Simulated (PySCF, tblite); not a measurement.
**C₇H₈BS−: geometry, infrared bands and NMR shifts**

Wanted: the infrared bands and NMR shifts of C₇H₈BS− (`CC(=S)c1cc[bH-]cc1`), by calculation.

Programs: tblite 0.8.0 and PySCF 2.14.0, with density-fitted response routines of our own. Each step states its level of theory. These are calculated values for one molecule in the gas phase, unless marked as measured. Atoms count from 0, in the outputs and in this text.

### Step 1. The molecule as given

17 atoms, charge -1, multiplicity 1; geometry from: force field or distance geometry start.

Bonds of the start (Å): C0–C1 1.48, C1–S2 1.63, C1–C3 1.45, C3–C4 1.37, C4–C5 1.38, C5–B6 1.49, B6–C7 1.49, C7–C8 1.38, C8–C3 1.39, C0–H9 1.14, C0–H10 1.11, C0–H11 1.10, C4–H12 1.11, C5–H13 1.08, B6–H14 1.20, C7–H15 1.09, C8–H16 1.08.

### Step 2. Relaxing the molecule with GFN2-xTB

What the job is given:

```
{"job": {"kind": "relax", "xc": "GFN2-xTB", "basis": "xTB"}, "charge": -1, "multiplicity": 1}
C     -2.602500    -0.754900     0.085400
C     -1.625300     0.322400     0.373400
S     -2.184500     1.691100     1.057400
C     -0.201800     0.209900     0.104000
C      0.455700     1.355200    -0.273400
C      1.802500     1.361400    -0.566500
B      2.608600     0.109600    -0.456200
C      1.820200    -1.077000    -0.018900
C      0.466800    -1.003400     0.242100
H     -3.621700    -0.450800     0.504000
H     -2.381000    -1.717200     0.594400
H     -2.776700    -0.874600    -0.992100
H     -0.109700     2.300400    -0.362600
H      2.284300     2.281000    -0.869200
H      3.740300     0.177700    -0.064500
H      2.373000    -2.016500     0.079500
H     -0.055100    -1.902200     0.553100
```

Started as:

```console
> OMP_NUM_THREADS=1 python probes_run.py task.json out
```

One launch serves the whole session: the jobs run in the order shown.

Output:

```text
step      E/eV     max force
  0    -645.15769    2.694
  1    -645.41650    1.348
  2    -645.50785    1.046
  3    -645.63279    0.786
  4    -645.68059    0.534
  5    -645.70492    0.414
  6    -645.72230    0.306
  7    -645.74226    0.378
  8    -645.76282    0.343
  9    -645.77868    0.249
 10    -645.78939    0.267
 11    -645.79904    0.263
 12    -645.80981    0.269
 13    -645.81988    0.270
 14    -645.82799    0.192
 15    -645.83471    0.230
 16    -645.84096    0.209
 17    -645.84662    0.202
 18    -645.85141    0.222
 19    -645.85625    0.197
 20    -645.86251    0.214
 21    -645.87043    0.235
 22    -645.87895    0.227
 23    -645.88715    0.302
 24    -645.89465    0.283
 25    -645.90125    0.190
 26    -645.90683    0.168
 27    -645.91073    0.125
 28    -645.91360    0.112
 29    -645.91624    0.119
 30    -645.91874    0.129
 31    -645.92106    0.141
 32    -645.92329    0.141
 33    -645.92584    0.132
 34    -645.92928    0.173
 35    -645.93366    0.212
 36    -645.93836    0.171
 37    -645.94219    0.166
 38    -645.94501    0.140
 39    -645.94686    0.100
 40    -645.94844    0.073
 41    -645.94949    0.090
 42    -645.95069    0.095
 43    -645.95205    0.089
 44    -645.95368    0.099
 45    -645.95525    0.082
 46    -645.95660    0.083
 47    -645.95793    0.087
 48    -645.95951    0.093
 49    -645.96120    0.128
 50    -645.96306    0.114
 51    -645.96504    0.102
 52    -645.96689    0.093
 53    -645.96812    0.087
 54    -645.96952    0.103
 55    -645.97091    0.110
 56    -645.97249    0.090
 57    -645.97385    0.076
 58    -645.97480    0.069
 59    -645.97539    0.093
 60    -645.97601    0.076
 61    -645.97663    0.055
 62    -645.97767    0.047
 63    -645.97813    0.063
 64    -645.97914    0.082
 65    -645.98030    0.080
 66    -645.98175    0.075
 67    -645.98275    0.077
 68    -645.98329    0.051
 69    -645.98363    0.053
 70    -645.98390    0.045
 71    -645.98412    0.031
 72    -645.98424    0.019
 73    -645.98429    0.011
 74    -645.98431    0.010
```

Step by step: (not every step is listed)

```tsv
step	energy from step 0 (eV)	largest force (eV/Å)
0	0.0000	2.6942
1	-0.2588	1.3475
2	-0.3502	1.0458
3	-0.4751	0.7864
4	-0.5229	0.5344
5	-0.5472	0.4142
6	-0.5646	0.3058
7	-0.5846	0.3776
8	-0.6051	0.3429
14	-0.6703	0.1918
20	-0.7048	0.2137
26	-0.7491	0.1684
32	-0.7656	0.1413
38	-0.7873	0.1396
44	-0.7960	0.0988
50	-0.8054	0.1140
56	-0.8148	0.0898
62	-0.8200	0.0471
68	-0.8256	0.0512
69	-0.8259	0.0529
70	-0.8262	0.0448
71	-0.8264	0.0306
72	-0.8265	0.0193
73	-0.8266	0.0112
74	-0.8266	0.0096
```

Distances of close pairs at the start and the end, largest changes first:

```tsv
bond	before (Å)	after (Å)	change (Å)
C0–H9	1.143	1.089	-0.054
C3–C4	1.373	1.425	+0.051
C1–S2	1.629	1.678	+0.049
C1–C3	1.453	1.405	-0.048
C3–C8	1.392	1.425	+0.033
B6–C7	1.490	1.518	+0.028
C0–C1	1.483	1.508	+0.026
C5–B6	1.493	1.516	+0.023
```

The final coordinates are the input of the step that follows.

### Step 3. Infrared spectrum with GFN2-xTB

What the job is given:

```
{"job": {"kind": "ir", "xc": "GFN2-xTB", "basis": "xTB"}, "charge": -1, "multiplicity": 1}
C     -2.517627    -0.834247     0.335503
C     -1.664081     0.399045     0.174927
S     -2.499823     1.853565     0.204503
C     -0.272475     0.292413     0.015972
C      0.527257     1.462724    -0.125672
C      1.878650     1.427846    -0.280204
B      2.618193     0.104583    -0.311247
C      1.723656    -1.112088    -0.157974
C      0.376591    -0.976002    -0.007622
H     -3.560059    -0.542149     0.453216
H     -2.214991    -1.404550     1.215670
H     -2.433981    -1.482638    -0.538675
H     -0.008216     2.407233    -0.104409
H      2.378821     2.392887    -0.377820
H      3.797481     0.021325    -0.443249
H      2.106587    -2.135100    -0.162016
H     -0.242981    -1.862815     0.099188
```

Output:

```text
mode    cm-1     km/mol
  1      63.9      3.53
  2     111.8      2.35
  3     179.5      0.20
  4     197.5      3.84
  5     305.9      0.03
  6     328.7      0.45
  7     338.7      0.08
  8     396.5      2.80
  9     470.6      4.72
 10     472.5      0.39
 11     536.3      0.01
 12     536.4      0.07
 13     654.3      9.10
 14     701.5     34.74
 15     793.9      5.10
 16     830.9     57.58
 17     866.0     66.23
 18     929.5      8.03
 19     930.0     10.17
 20     938.5      0.02
 21     950.7     34.97
 22     951.2      0.05
 23     990.9      6.63
 24    1066.7      5.43
 25    1128.5     35.93
 26    1170.0     39.87
 27    1230.7     34.04
 28    1246.8     36.75
 29    1319.8      2.07
 30    1369.6    236.97
 31    1383.4     16.48
 32    1440.4     15.43
 33    1463.7    157.66
 34    1486.7     39.14
 35    1494.5      0.48
 36    1497.4      1.73
 37    1580.6    362.94
 38    2437.4    709.02
 39    2919.6    290.84
 40    2935.2    269.98
 41    2963.9     47.34
 42    2973.0      0.71
 43    2987.9    199.67
 44    3009.9     45.89
 45    3018.2     37.36
```

The strongest bands and the atoms that carry them (share of the mass-weighted mode):

```tsv
cm⁻¹	km/mol	atoms
866	66.2	C1 17 %, C7 11 %
1370	237.0	C1 24 %, C3 11 %, H15 11 %, H13 10 %
1464	157.7	C3 34 %, C1 20 %, C7 14 %
1581	362.9	C4 29 %, C8 24 %, C5 21 %, C7 17 %
2437	709.0	H14 92 %
2920	290.8	H15 86 %
2935	270.0	H13 87 %
2988	199.7	H16 79 %
```

### Step 4. NMR shieldings: PBE0/pcSseg-1

The job, as its differences from that of step 3:

```diff
@@ -1,2 +1,2 @@
-{"job": {"kind": "ir", "xc": "GFN2-xTB", "basis": "xTB"}, "charge": -1, "multiplicity": 1}
+{"job": {"kind": "nmr", "xc": "PBE0", "basis": "pcSseg-1"}, "charge": -1, "multiplicity": 1}
 C     -2.517627    -0.834247     0.335503
```

With the program's defaults for keys left out, this is: GIAO PBE0/pcSseg-1 NMR shielding, non-relativistic, gas phase.

Output:

```text
coarse grid: 15272 points
cycle   1  E = -693.9268691961  dE =  1.301e+00  |g| = 5.981e-01  |ddm| = 4.260e+00
cycle   2  E = -693.8333659987  dE =  9.350e-02  |g| = 8.585e-01  |ddm| = 1.886e+00
cycle   3  E = -694.0254041655  dE = -1.920e-01  |g| = 2.259e-01  |ddm| = 1.233e+00
cycle   4  E = -694.0412673980  dE = -1.586e-02  |g| = 4.494e-02  |ddm| = 4.000e-01
cycle   5  E = -694.0416624975  dE = -3.951e-04  |g| = 2.509e-02  |ddm| = 1.063e-01
cycle   6  E = -694.0418376494  dE = -1.752e-04  |g| = 6.382e-03  |ddm| = 4.330e-02
cycle   7  E = -694.0418475366  dE = -9.887e-06  |g| = 2.077e-03  |ddm| = 1.120e-02
final grid: 144392 points
cycle   8  E = -694.0969402982  dE = -4.653e-05  |g| = 8.466e-03  |ddm| = 5.864e-02
cycle   9  E = -694.0969153130  dE =  2.499e-05  |g| = 1.245e-02  |ddm| = 2.612e-02
cycle  10  E = -694.0969582648  dE = -4.295e-05  |g| = 2.392e-03  |ddm| = 2.135e-02
cycle  11  E = -694.0969598885  dE = -1.624e-06  |g| = 4.196e-04  |ddm| = 3.987e-03
cycle  12  E = -694.0969599228  dE = -3.427e-08  |g| = 2.132e-04  |ddm| = 7.993e-04
cycle  13  E = -694.0969599375  dE = -1.469e-08  |g| = 5.237e-05  |ddm| = 3.664e-04
cycle  14  E = -694.0969599382  dE = -7.140e-10  |g| = 2.356e-05  |ddm| = 9.689e-05
converged SCF energy = -694.0969599382

GIAO shielding tensors (ppm)
atom      isotropic    diamagn.    paramagn.     s11        s22        s33       span
  0 C      149.657     248.044     -98.388    119.003    149.039    180.928     61.924
  1 C      -34.612     254.381    -288.993   -173.880    -68.195    138.241    312.121
  2 S       35.123    1058.544   -1023.420   -494.443     30.756    569.056   1063.499
  3 C       49.828     256.901    -207.073    -20.775      1.784    168.474    189.250
  4 C       39.333     250.920    -211.587    -86.381     39.190    165.190    251.571
  5 C       51.867     254.031    -202.164    -77.276     52.694    180.183    257.459
  6 B       65.296     192.945    -127.649      9.176     50.262    136.451    127.275
  7 C       56.009     252.313    -196.303    -69.591     58.229    179.391    248.982
  8 C       49.641     253.875    -204.234    -56.930     44.150    161.704    218.633
  9 H       29.107      30.122      -1.015     24.333     30.944     32.044      7.711
 10 H       28.700      30.449      -1.749     24.027     29.097     32.977      8.950
 11 H       28.695      30.413      -1.718     24.044     29.068     32.972      8.928
 12 H       22.264      32.701     -10.438     16.339     21.099     29.352     13.013
 13 H       24.742      30.403      -5.660     22.682     23.162     28.383      5.701
 14 H       26.135      30.593      -4.458     24.023     26.114     28.269      4.246
 15 H       25.054      30.787      -5.732     23.336     23.438     28.389      5.054
 16 H       23.848      34.645     -10.798     20.049     21.611     29.883      9.834
```

It took 21 s on 1 thread of AMD EPYC 9R45, shared host; peak memory 0.89 GiB.

The references, computed at this level on geometries of the same kind, shield at (ppm): 1H TMS 31.72, 13C TMS 186.9, 11B BF3·OEt2 100.1, 33S CS2 504. Their shielding less the atom's gives the shift. The references are single molecules in the gas phase. Atoms listed in one row are averaged.

```tsv
atoms	environment	σ (ppm)	δ (ppm)
C1	thiocarbonyl carbon	-34.6	221.5
C4, C8	aromatic CH	44.5	142.4
C3	substituted aromatic carbon	49.8	137.1
C5, C7	aromatic CH	53.9	133.0
C0	methyl carbon	149.7	37.3
H12, H16	hydrogen on an aromatic CH	23.06	8.66
H13, H15	hydrogen on an aromatic CH	24.90	6.82
H14	hydrogen on a boron bonded to 2 C, in a 6-membered ring	26.14	5.58
H9, H10, H11	hydrogen on a methyl carbon	28.83	2.88
S2	thione sulfur	35	469
B6	boron bonded to 2 C, H, in a 6-membered ring	65.3	34.8
```

Charges from the same density, by scheme (e):

```tsv
atoms	Mulliken	IAO	Hirshfeld	ESP fit
C0	-0.15	-0.43	-0.14	-0.33
C1	-0.33	-0.03	0.02	0.22
S2	-0.32	-0.36	-0.33	-0.52
C3	-0.18	-0.09	-0.06	-0.09
C4, C8	-0.04	-0.12	-0.06	-0.03
C5, C7	-0.32	-0.31	-0.17	-0.43
B6	0.33	-0.09	-0.02	0.17
```

Mayer bond orders: C0–C1 1.07, C1–S2 1.59, C1–C3 1.20, C3–C4 1.28, C4–C5 1.66, C5–B6 1.14, B6–C7 1.15, C7–C8 1.65, C8–C3 1.27.

Ring of atoms C3, C4, C5, B6, C7, C8: NICS(0) -2.6, NICS(1) -6.6, NICS(1)zz -15.5 ppm (means of both faces).

### Step 5. Outcome

```
                                                               quantity                                 value
                              strongest single infrared mode (GFN2-xTB)                 2437 cm⁻¹, 709 km/mol
                                           zero-point energy (GFN2-xTB)                         79.5 kcal/mol
13C shifts against TMS (PBE0/pcSseg-1, means over atoms taken as alike)  221.5, 142.4, 137.1, 133.0, 37.3 ppm
 1H shifts against TMS (PBE0/pcSseg-1, means over atoms taken as alike)            8.66, 6.82, 5.58, 2.88 ppm
                                 33S shifts against CS2 (PBE0/pcSseg-1)                               469 ppm
                            11B shifts against BF3·OEt2 (PBE0/pcSseg-1)                              34.8 ppm
```

**Reading.** The optimisation took 74 steps and gained 0.827 eV; among the close pairs (by a distance rule), C0–H9 changed most, from 1.143 to 1.089 Å. All 45 modes are real, so the xTB geometry is a minimum. The strongest single mode, at 2437 cm⁻¹, moves mainly H14. Unscaled tight-binding wavenumbers are off by several per cent, some by more. Its intensities can rank the bands wrongly. At PBE0/pcSseg-1: Shielding is most anisotropic at S2 (span 1063 ppm, paramagnetic term -1023 ppm). NICS(1)zz of -16 ppm above the planar ring from C3 marks a diatropic (aromatic) ring current.
